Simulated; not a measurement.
**AsF6 (charge -1): harmonic frequencies at the relaxed geometry in Python**

Aim: harmonic frequencies at the relaxed geometry, for AsF6 (charge -1), run from a script. SMILES: F[As-](F)(F)(F)(F)F.

Program: the Python package of the program. Level of theory: B3LYP/def2-SVP. These are calculated values, not measurements.

## (1) Starting point

Bond lengths: F1–As2 1.927 Å, As2–F3 1.801 Å, As2–F4 1.598 Å, As2–F5 1.586 Å, As2–F6 1.580 Å, As2–F7 1.928 Å. Angles (14 of 15 angles, heavy atoms first): F1–As2–F3 85.3°, F1–As2–F4 45.4°, F1–As2–F5 76.7°, F1–As2–F6 139.3°, F1–As2–F7 94.8°, F3–As2–F4 122.6°, F3–As2–F5 105.1°, F3–As2–F6 94.7°, F3–As2–F7 170.8°, F4–As2–F5 91.7°, F4–As2–F6 140.5°, F4–As2–F7 62.1°, F5–As2–F6 64.0°, F5–As2–F7 66.1°.

The script holds or builds the structure itself.

## (2) The script

File run_freq.py:

```python
"""Harmonic frequencies of AsF6(-) at its relaxed geometry."""

import itertools

import dft as az
from ase import Atoms
from ase.data import atomic_numbers, covalent_radii
import numpy as np

atoms = Atoms(["F", "As", "F", "F", "F", "F", "F"], positions=[
    (-0.0783, -1.3082, -1.0137),
    (0.3381, -0.0251, 0.362),
    (2.0246, -0.1259, -0.2624),
    (-0.7023, -1.231, 0.2309),
    (-0.4494, 0.834, -0.7132),
    (0.3694, 1.5415, 0.5685),
    (-1.502, 0.3146, 0.8279),
])
molecule = az.Crystal.molecule_from_ase(atoms)

calc = (
    molecule.calculation()
    .basis(gaussian="def2-SVP")
    .functional("B3LYP")
    .charge(-1)
)
symbols = [site.symbol for site in molecule.cartesian_sites]
start = np.array([site.position_ang for site in molecule.cartesian_sites], dtype=float)
def progress(event):
    if event["event"] == "relax_step":
        row = event["data"]
        print(f"step {row['step']:3d}  E = {row['lagrangian_ev']:.6f} eV  largest force component {row['allowed_force_max_ev_ang']:.4f} eV/A")


report = calc.relax(force_tolerance=0.003).session().plan().execute(on_event=progress).report
end = np.array(report["positions_ang"])

# pairs closer than 1.2 times the sum of covalent radii, before or after
radius = [covalent_radii[atomic_numbers[s]] for s in symbols]
span = lambda where, i, j: np.linalg.norm(where[i] - where[j])
bonded = [(i, j) for i, j in itertools.combinations(range(len(symbols)), 2) if min(span(start, i, j), span(end, i, j)) < 1.2 * (radius[i] + radius[j])]
print("pair        before    after (A)")
for i, j in bonded:
    print(f"{symbols[i]}{i}-{symbols[j]}{j}".ljust(10), f"{span(start, i, j):8.4f} {span(end, i, j):8.4f}")

# same settings at the minimum
minimum = az.Crystal.molecule()
for symbol, place in zip(symbols, end):
    minimum = minimum.atom(symbol, place.tolist())
vibrating = (
    minimum.calculation()
    .basis(gaussian="def2-SVP")
    .functional("B3LYP")
    .charge(-1)
    .phonons(temperatures=(200, 600, 100))
)
vib = vibrating.run().report["vibrations"]
sums = vib["harmonic_sums"]
modes = [m["omega_inv_cm"] for m in sums["modes_at_gamma"] if m["rigid_motion"] == "no"]
print("frequencies (1/cm):", " ".join(f"{w:.0f}" for w in modes))
print("imaginary modes:", sum(w < 0 for w in modes), " zero-point energy:", round(sums["zero_point_energy_ev"], 4), "eV")
print("T (K)   F_vib (eV)   S_vib (meV/K)   C_vib (meV/K)")
for row in zip(sums["temperatures_k"], sums["vibrational_free_energy_ev"], vib["entropy_ev_per_k"], vib["heat_capacity_ev_per_k"]):
    print(f"{row[0]:6.1f} {row[1]:11.4f} {1000 * row[2]:13.4f} {1000 * row[3]:15.4f}")
```

## (3) Running it

Launch:

```sh
python run_freq.py
```

The log of the run:

```text
step   1  E = -77108.995360 eV  largest force component 17.4134 eV/A
step   2  E = -77117.692719 eV  largest force component 7.0173 eV/A
step   3  E = -77121.134652 eV  largest force component 4.0161 eV/A
step   4  E = -77123.378237 eV  largest force component 2.8600 eV/A
step   5  E = -77124.801339 eV  largest force component 2.3340 eV/A
step   6  E = -77125.714731 eV  largest force component 1.5914 eV/A
step   7  E = -77126.243993 eV  largest force component 1.5365 eV/A
step   8  E = -77126.823711 eV  largest force component 1.1269 eV/A
step   9  E = -77127.453507 eV  largest force component 1.0194 eV/A
step  10  E = -77128.137087 eV  largest force component 0.5518 eV/A
step  11  E = -77128.304356 eV  largest force component 0.0158 eV/A
step  12  E = -77128.304373 eV  largest force component 0.0006 eV/A
pair        before    after (A)
F0-As1       1.9267   1.7570
As1-F2       1.8012   1.7570
As1-F3       1.5981   1.7570
As1-F4       1.5856   1.7570
As1-F5       1.5805   1.7570
As1-F6       1.9283   1.7570
frequencies (1/cm): 231 231 231 351 351 351 396 396 396 587 587 658 715 715 715
imaginary modes: 0  zero-point energy: 0.4285 eV
T (K)   F_vib (eV)   S_vib (meV/K)   C_vib (meV/K)
 200.0      0.4092        0.3213          0.6033
 300.0      0.3620        0.6214          0.8695
 400.0      0.2859        0.8940          1.0184
 500.0      0.1844        1.1312          1.1039
 600.0      0.0607        1.3375          1.1560
```

It took 4.9 min on 1 thread of Intel Xeon Platinum 8259CL at 2.50GHz (Skylake/Cascade Lake), shared host; peak memory 0.4 GiB.

## (4) Run by run

From the records of these 2 runs:

```csv
run,kind of run,energy from run 1 (eV),SCF cycles in all,CPU time (s)
1,relaxation,0.0000,123,94
2,phonons,0.0001,265,200
```

## (5) The relaxation of run 1, step by step

Relaxation path:

| step | energy from step 1 (eV) | largest force component (eV/Å) |
| --- | --- | --- |
| 1 | 0.0000 | 17.4134 |
| 2 | -8.6974 | 7.0173 |
| 3 | -12.1393 | 4.0161 |
| 4 | -14.3829 | 2.8600 |
| 5 | -15.8060 | 2.3340 |
| 6 | -16.7194 | 1.5914 |
| 7 | -17.2486 | 1.5365 |
| 8 | -17.8284 | 1.1269 |
| 9 | -18.4581 | 1.0194 |
| 10 | -19.1417 | 0.5518 |
| 11 | -19.3090 | 0.0158 |
| 12 | -19.3090 | 0.0006 |

Step 1 is the start.

Before: Bond lengths: F1–As2 1.927 Å, As2–F3 1.801 Å, As2–F4 1.598 Å, As2–F5 1.586 Å, As2–F6 1.580 Å, As2–F7 1.928 Å. Angles (14 of 15 angles, heavy atoms first): F1–As2–F3 85.3°, F1–As2–F4 45.4°, F1–As2–F5 76.7°, F1–As2–F6 139.3°, F1–As2–F7 94.8°, F3–As2–F4 122.6°, F3–As2–F5 105.1°, F3–As2–F6 94.7°, F3–As2–F7 170.8°, F4–As2–F5 91.7°, F4–As2–F6 140.5°, F4–As2–F7 62.1°, F5–As2–F6 64.0°, F5–As2–F7 66.1°.

After: Bond lengths: F1–As2 1.757 Å, As2–F3 1.757 Å, As2–F4 1.757 Å, As2–F5 1.757 Å, As2–F6 1.757 Å, As2–F7 1.757 Å. Angles (14 of 15 angles, heavy atoms first): F1–As2–F3 90.0°, F1–As2–F4 90.0°, F1–As2–F5 90.0°, F1–As2–F6 180.0°, F1–As2–F7 90.0°, F3–As2–F4 90.0°, F3–As2–F5 90.0°, F3–As2–F6 90.0°, F3–As2–F7 180.0°, F4–As2–F5 180.0°, F4–As2–F6 90.0°, F4–As2–F7 90.0°, F5–As2–F6 90.0°, F5–As2–F7 90.0°.

## (6) Vibrations

Frequencies (cm⁻¹; negative: imaginary): 231, 231, 231, 351, 351, 351, 396, 396, 396, 587, 587, 658, 715, 715, 715.

## (7) Summary of results

```
                             quantity        value
                        runs compared            2
     moves of the relaxation of run 1           11
               energy gained in run 1    19.309 eV
last largest force component of run 1  0.0006 eV/Å
                    highest frequency     715 cm⁻¹
                      imaginary modes            0
                    zero-point energy     0.428 eV
```

Run 1: The relaxation took 11 moves; the largest shift is 1.268 Å, of atom 4 (F). So large a move can change the bonding: the results belong to the relaxed structure. All frequencies are real, so the geometry is a minimum. The values are harmonic; measured fundamentals also hold anharmonic shifts, mostly downward for stretches. The frequencies are harmonic and unscaled, in a modest basis. b3lyp holds the VWN-RPA fit, as in Gaussian; the form of ORCA and Turbomole is b3lyp5. Anions want diffuse functions, which this basis lacks.
